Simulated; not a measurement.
**ThSi3 (AuCu3 type): a single-point run**

The task is a single-point run on ThSi3 (AuCu3 type). The structure is shown as the input types it.

Method: DFT PBE, scalar-relativistic, plane waves, PAW.

1 further run of the same task is left out (it didn't finish).

## (1) The starting structure

It takes space group Pm-3m (No. 221, cubic). Conventional cell: a = 4.251 Å, b = 4.251 Å, c = 4.251 Å, α = 90.00°, β = 90.00°, γ = 90.00°. Th (site symmetry m-3m) is surrounded by 12 Si at 3.01 Å. Si (site symmetry 4/mmm) has 4 Th at 3.01 Å and 8 Si at 3.01 Å as nearest neighbours.

As a file:

```
CELL_PARAMETERS angstrom
4.25072 0.00000 0.00000
0.00000 4.25072 0.00000
0.00000 0.00000 4.25072
ATOMIC_POSITIONS crystal
Th 0.00000 0.00000 0.00000
Si 0.00000 0.50000 0.50000
Si 0.50000 0.50000 0.00000
Si 0.50000 0.00000 0.50000
```

## (2) The run

Contents of input.yaml:

```yaml
crystal:
  lattice:
    - [4.2507215873, 0.0, 0.0]
    - [0.0, 4.2507215873, 0.0]
    - [0.0, 0.0, 4.2507215873]
  atoms:
    - { symbol: Th, position: [0.0, 0.0, 0.0] }
    - { symbol: Si, position: [0.0, 0.5, 0.5] }
    - { symbol: Si, position: [0.5, 0.5, 0.0] }
    - { symbol: Si, position: [0.5, 0.0, 0.5] }
basis:
  ecutwfc: 420
  ecutrho_ratio: 4
kpoints:
  mp_grid: { grid: [8, 8, 8] }
hamiltonian:
  xc: pbe
scf:
  occupations: { method: fixed }
  max_iter: 50
output:
  forces: true
  stress: true
```

The run is started by

```bash
$ dft run input.yaml --threads 2 --pin off --max-ram 3072MiB --backend cpu --events-out ev --progress --plain --runs-dir out
```

**Question.** How will this run end, and is anything wrong with its input?

The run converged and reported no error, with warnings (band overlap at count, metallic iterate, unresolved pair at count). Its log warns: «a fill by count may have filled part of one level: at k-index 34 the highest filled band, 14.538187 eV, and the lowest empty band, 14.538187 eV, stand 0.000e0 eV apart ...»

In the input, scf.occupations.method is fixed; scf.occupations.width is missing. What could go wrong: fixed occupations where they can't hold. The run converged, but that does not make its result sound.

To check: set scf.occupations.method to gaussian and scf.occupations.width to 0.05.

Of two timed runs behind this (inputs of 4 atoms), the shorter took 2.5 s of wall time and the longer 3.1 s, on 2 threads of Arm Neoverse N1. For example: PBE single point, 2.5 s. The hosts were shared, so the times are rough. The program was a development build.
